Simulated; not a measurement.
# Li4Pt3: a closer look at a trial structure

Computed with an electronic-structure code (DFT PBE, scalar-relativistic, plane waves, PAW, unless a step's input says otherwise).

**1. Starting point**

Symmetry: Im-3m, No. 229, cubic system. The conventional cell has a = 5.894 Å, b = 5.894 Å, c = 5.894 Å, α = 90.00°, β = 90.00°, γ = 90.00°. Li (site symmetry -3m) is surrounded by 6 Pt at 2.55 Å. Pt (site symmetry 4/mmm) has 8 Li at 2.55 Å as nearest neighbours.

Structure file:

```cif
data_structure
_symmetry_space_group_name_H-M 'P 1'
_symmetry_Int_Tables_number 1
_cell_length_a 5.1045
_cell_length_b 5.1045
_cell_length_c 5.1045
_cell_angle_alpha 109.471
_cell_angle_beta 109.471
_cell_angle_gamma 109.471
_cell_volume 102.39
loop_
_atom_site_label
_atom_site_type_symbol
_atom_site_fract_x
_atom_site_fract_y
_atom_site_fract_z
_atom_site_occupancy
Li1 Li 0.50000 0.50000 0.50000 1
Li2 Li 0.00000 0.00000 0.50000 1
Li3 Li 0.00000 0.50000 0.00000 1
Li4 Li 0.50000 0.00000 0.00000 1
Pt1 Pt 0.00000 0.50000 0.50000 1
Pt2 Pt 0.50000 0.00000 0.50000 1
Pt3 Pt 0.50000 0.50000 0.00000 1
```

The cell was relaxed beforehand at this level, starting from a generated guess, and another structure or a mixture of phases may lie lower. At a tolerance of 0.05 Å it has space group Im-3m (No. 229); it has 14.63 Å³/atom, an uncorrected energy of -0.46 eV/atom over the elements.

**2. Static run: bands, density of states and charges**

Contents of input.yaml:

```yaml
crystal:
  lattice:
    - [-2.9470888216, 2.9470888216, 2.9470888216]
    - [2.9470888216, -2.9470888216, 2.9470888216]
    - [2.9470888216, 2.9470888216, -2.9470888216]
  atoms:
    - { symbol: Li, position: [0.5, 0.5, 0.5] }
    - { symbol: Li, position: [0.0, 0.0, 0.5] }
    - { symbol: Li, position: [0.0, 0.5, 0.0] }
    - { symbol: Li, position: [0.5, 0.0, 0.0] }
    - { symbol: Pt, position: [0.0, 0.5, 0.5] }
    - { symbol: Pt, position: [0.5, 0.0, 0.5] }
    - { symbol: Pt, position: [0.5, 0.5, 0.0] }
basis:
  ecutwfc: 420
kpoints:
  mp_grid: { grid: [10, 10, 10] }
  band_path:
    path:
      - [[0.0, 0.0, 0.0], [0.5, -0.5, 0.5], [0.0, 0.0, 0.5], [0.0, 0.0, 0.0], [0.25, 0.25, 0.25], [0.5, -0.5, 0.5]]
      - [[0.25, 0.25, 0.25], [0.0, 0.0, 0.5]]
    npoints: 14
hamiltonian:
  xc: pbe
scf:
  occupations: { method: gaussian, width: 0.1 }
  n_extra_bands: 17
output:
  forces: true
  stress: true
  eigenvalues: true
  populations: true
  dos: { projected: true, de: 0.02, nscf_kmesh: { grid: [12, 12, 12] } }
  bader: true
```

Run with:

```bash
> dft run input.yaml --threads 1 --pin off --max-ram 2048MiB --backend cpu --events-out ev --progress --plain --runs-dir out
```

What time and memory should one allow on 1 thread of Intel Xeon 6975P-C (Granite Rapids), shared host?

About 66 s, with a peak of 0.69 GiB.
